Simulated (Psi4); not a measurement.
**GaSiH4F (SMILES [F][GaH][SiH3]): revPBE/def2-SVP**

Aim: the vertical singlet–triplet gap of GaSiH4F at revPBE/def2-SVP, from 2 runs. 

The calculation is run with Psi4 1.11.

### 1 Starting point

The species is GaSiH4F (7 atoms), meant as a singlet with charge 0. As SMILES, `[F][GaH][SiH3]`. The coordinates come from a PBE0-D4/def2-TZVP relaxation.

Bond lengths: F1–Ga2 1.766 Å, Ga2–Si3 2.406 Å, Ga2–H4 1.565 Å, Si3–H5 1.487 Å, Si3–H6 1.487 Å, Si3–H7 1.487 Å. Angles: F1–Ga2–Si3 112.7°, F1–Ga2–H4 112.3°, Si3–Ga2–H4 135.0°, Ga2–Si3–H5 109.4°, Ga2–Si3–H6 111.2°, Ga2–Si3–H7 109.6°, H5–Si3–H6 108.8°, H5–Si3–H7 108.9°, H6–Si3–H7 108.9°.

### 2 The energy at revPBE/def2-SVP

Input file fgah4si.dat:

```
memory 1600 mb

molecule system {
  F      0.231600    -2.152100     1.342200
  Ga     0.019100    -0.400000     1.279300
  Si    -0.029700     0.450800    -0.970800
  H     -0.096900     0.235400     2.704700
  H     -1.196100    -0.125700    -1.691600
  H     -0.144400     1.933400    -0.983000
  H      1.216400     0.058100    -1.680800
  units angstrom
  symmetry c1
}

set {
  basis def2-SVP
  puream true
  e_convergence 1e-09
  d_convergence 1e-08
  scf_type pk
  dft_radial_points 99
  dft_spherical_points 590
}

E = energy("revpbe")
```

The run is started by

```bash
$ psi4 -n 1 fgah4si.dat fgah4si.out
```

fgah4si.out:

```text
[...]
  Running in c1 symmetry.
[...]
  Nuclear repulsion =  246.997178545031261
[...]
  Multiplicity = 1
[...]
  Nalpha       = 29
  Nbeta        = 29
[...]
    Number of basis functions: 84
[...]
   @RKS iter   1: -2314.11821061379214   -1.57223e+00   3.05788e-02 DIIS/ADIIS
[...]
   @RKS iter  13: -2315.96758552036954   -9.54969e-12   3.83801e-09 DIIS
[...]
    Orbital Energies [Eh]
    ---------------------
    Doubly Occupied:
       1A   -370.940197     2A    -65.420181     3A    -45.337710
       4A    -40.187632     5A    -40.183423     6A    -40.183205
       7A    -24.220196     8A     -5.289496     9A     -5.067824
      10A     -3.622390    11A     -3.611830    12A     -3.609733
      13A     -3.476623    14A     -3.476188    15A     -3.476159
      16A     -0.996258    17A     -0.751539    18A     -0.749362
      19A     -0.747334    20A     -0.742616    21A     -0.738711
      22A     -0.496738    23A     -0.405721    24A     -0.328770
      25A     -0.323267    26A     -0.313921    27A     -0.310197
      28A     -0.308391    29A     -0.247355
[...]
  @RKS Final Energy: -2315.96758552036954
   => Energetics <=
    Nuclear Repulsion Energy =            246.9971785450312609
    One-Electron Energy =               -3718.8145727444448312
    Two-Electron Energy =                1263.5056445247714692
    DFT Exchange-Correlation Energy =    -107.6558358457274949
    Empirical Dispersion Energy =           0.0000000000000000
    VV10 Nonlocal Energy =                  0.0000000000000000
    Total Energy =                      -2315.9675855203695392
[...]
 Multipole Moments:
 ------------------------------------------------------------------------------------
     Multipole            Electronic (a.u.)      Nuclear  (a.u.)        Total (a.u.)
 ------------------------------------------------------------------------------------
 L = 1.  Multiply by 2.5417464519 to convert [e a0] to [Debye]
 Dipole X            :          0.3218967           -0.4068427           -0.0849460
 Dipole Y            :         -4.2296408            4.9629024            0.7332616
 Dipole Z            :          8.4332039           -8.5775386           -0.1443347
 Magnitude           :                                                    0.7521442
[...]
```

Run time: 9.9 s. Hardware: 1 thread of Intel Xeon 6975P-C (Granite Rapids), shared host; peak memory 1 GiB.

### 3 The triplet: energy and gradient at U-revPBE/def2-SVP

Input file calc.in:

```
memory 1600 mb

molecule m {
  0 3
  F      0.231600    -2.152100     1.342200
  Ga     0.019100    -0.400000     1.279300
  Si    -0.029700     0.450800    -0.970800
  H     -0.096900     0.235400     2.704700
  H     -1.196100    -0.125700    -1.691600
  H     -0.144400     1.933400    -0.983000
  H      1.216400     0.058100    -1.680800
  symmetry c1
}

set {
  basis                def2-SVP
  reference            uks
  puream               true
  e_convergence        1e-09
  d_convergence        1e-08
  scf_type             pk
  dft_radial_points    99
  dft_spherical_points 590
  maxiter              100
}

gradient("revpbe")
```

The run is started by

```bash
$ psi4 -n 1 calc.in calc.out
```

calc.out, shortened:

```text
[...]
  Running in c1 symmetry.
[...]
  Nuclear repulsion =  246.997178545031261
[...]
  Multiplicity = 3
[...]
  Nalpha       = 30
  Nbeta        = 28
[...]
    Number of basis functions: 84
[...]
   @UKS iter   1: -2313.73282102180383   -1.18684e+00   3.14613e-02 ADIIS/DIIS
[...]
   @UKS iter  16: -2315.82271277814698   -5.00222e-12   6.84446e-09 DIIS
[...]
   @S^2 Observed:                2.002561335E+00
[...]
  @UKS Final Energy: -2315.82271277814698
   => Energetics <=
    Nuclear Repulsion Energy =            246.9971785450312609
    One-Electron Energy =               -3717.9093387969269315
    Two-Electron Energy =                1262.6787998179192982
    DFT Exchange-Correlation Energy =    -107.5893523441706066
    Empirical Dispersion Energy =           0.0000000000000000
    VV10 Nonlocal Energy =                  0.0000000000000000
    Total Energy =                      -2315.8227127781469790
[...]
 Multipole Moments:
 ------------------------------------------------------------------------------------
     Multipole            Electronic (a.u.)      Nuclear  (a.u.)        Total (a.u.)
 ------------------------------------------------------------------------------------
 L = 1.  Multiply by 2.5417464519 to convert [e a0] to [Debye]
 Dipole X            :          0.3087315           -0.4068427           -0.0981112
 Dipole Y            :         -4.0846493            4.9629024            0.8782532
 Dipole Z            :          7.9988278           -8.5775386           -0.5787108
 Magnitude           :                                                    1.0563431
[...]
  -Total Gradient:
     Atom            X                  Y                   Z
    ------   -----------------  -----------------  -----------------
       1       -0.002397041637     0.019228239858     0.004252764081
       2        0.000666820090    -0.007640030165    -0.010595795736
       3        0.000720261348    -0.006974372578     0.007855808929
       4        0.001196595857    -0.009805850537    -0.001503243413
       5        0.006536133762     0.005777294022     0.003962285634
       6        0.000655748032    -0.005758657503    -0.007190538049
       7       -0.007362786571     0.005043364594     0.003133818047
[...]
```

It took 20 s on 1 thread of Intel Xeon 6975P-C (Granite Rapids), shared host; peak memory 1 GiB.

### 4 Outcome

At revPBE/def2-SVP:

```
                                        quantity           value
                           singlet: total energy  -2315.96759 Eh
                          singlet: dipole moment          1.91 D
                            singlet: HOMO energy        -6.73 eV
                            singlet: LUMO energy        -2.52 eV
                          singlet: HOMO–LUMO gap         4.21 eV
                           triplet: total energy  -2315.82271 Eh
                          triplet: dipole moment          2.68 D
     triplet: HOMO energy (highest over α and β)        -3.12 eV
                                   triplet: ⟨S²⟩           2.003
               triplet: largest force on an atom      1.020 eV/Å
vertical energy of the triplet above the singlet        3.942 eV
```

In words: At this shape the triplet lies 3.94 eV (380 kJ/mol) above the singlet.
